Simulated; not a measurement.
# KRb3: a trial structure relaxed

Where does KRb3 go from the start given, A15 type (Pm-3n, No. 223)?

Program: an electronic-structure code. Level of theory: DFT PBE, scalar-relativistic, plane waves, PAW. These are calculated values, not measurements.

## Step 1: The structure to begin with

It takes space group Pm-3n (No. 223, cubic). Conventional cell: a = 8.041 Å, b = 8.041 Å, c = 8.041 Å, α = 90.00°, β = 90.00°, γ = 90.00°. Around K (site symmetry m-3) lie 12 Rb at 4.50 Å. Around Rb (site symmetry -4m2) lie 2 Rb at 4.02 Å and 4 K at 4.50 Å.

Coordinates:

```
CELL_PARAMETERS angstrom
8.04118 0.00000 0.00000
0.00000 8.04118 0.00000
0.00000 0.00000 8.04118
ATOMIC_POSITIONS crystal
K 0.00000 0.00000 0.00000
K 0.50000 0.50000 0.50000
Rb 0.00000 0.50000 0.25000
Rb 0.00000 0.50000 0.75000
Rb 0.25000 0.00000 0.50000
Rb 0.75000 0.00000 0.50000
Rb 0.50000 0.75000 0.00000
Rb 0.50000 0.25000 0.00000
```

## Step 2: Quick check of gap, pressure and forces

The input, input.yaml:

```yaml
crystal:
  lattice:
    - [8.0411764949, 0.0, 0.0]
    - [0.0, 8.0411764949, 0.0]
    - [0.0, 0.0, 8.0411764949]
  atoms:
    - { symbol: K, position: [0.0, 0.0, 0.0] }
    - { symbol: K, position: [0.5, 0.5, 0.5] }
    - { symbol: Rb, position: [0.0, 0.5, 0.25] }
    - { symbol: Rb, position: [0.0, 0.5, 0.75] }
    - { symbol: Rb, position: [0.25, 0.0, 0.5] }
    - { symbol: Rb, position: [0.75, 0.0, 0.5] }
    - { symbol: Rb, position: [0.5, 0.75, 0.0] }
    - { symbol: Rb, position: [0.5, 0.25, 0.0] }
basis:
  ecutwfc: 420
kpoints:
  mp_grid: { grid: [2, 2, 2] }
hamiltonian:
  xc: pbe
scf:
  occupations: { method: gaussian, width: 0.1 }
  lower_state_search: "off"
output:
  forces: true
  stress: true
  eigenvalues: true
```

The run is started by

```
dft run input.yaml --threads 1 --pin off --max-ram 2560MiB --backend cpu --events-out ev --progress --plain --runs-dir out
```

Standard output, cut to the lines that bear on the results:

```text
[...]
SCF converged after 7 iterations
Free energy (F): -22678.993905 eV
[...]
E sigma→0 (E₀):  -22678.969260 eV
Entropy (-TS):   -0.049290 eV (-6.161 meV/atom)
Fermi energy:    3.502625 eV
[...]
--- Forces (eV/Å), atoms counted from 1 ---
  atom   1  K      0.00000000    -0.00000000     0.00000000
  atom   2  K      0.00000000    -0.00000000     0.00000000
  atom   3  Rb     0.00000000     0.00000000     0.00000000
  atom   4  Rb     0.00000000     0.00000000    -0.00000000
  atom   5  Rb    -0.00000000     0.00000000     0.00000000
  atom   6  Rb     0.00000000    -0.00000000     0.00000000
  atom   7  Rb     0.00000000     0.00000000     0.00000000
  atom   8  Rb     0.00000000     0.00000000     0.00000000
[...]
--- Stress (GPa, compression-positive) ---
        1.456169       0.000000       0.000000
        0.000000       1.456169       0.000000
        0.000000       0.000000       1.456169
  P = ⅓ Tr σ = 1.4562 GPa (14.562 kbar)
--- Band table (eV) ---
[...]
```

It took 5 s on 1 thread of Arm Neoverse V1, shared host; peak memory 0.53 GiB.

From the probe: pressure 1.5 GPa, largest force 0.00 eV/Å, gap on this mesh none (metal). The gap decides the next run's mesh: 6×6×6 points.

[end of part 1 of 3]
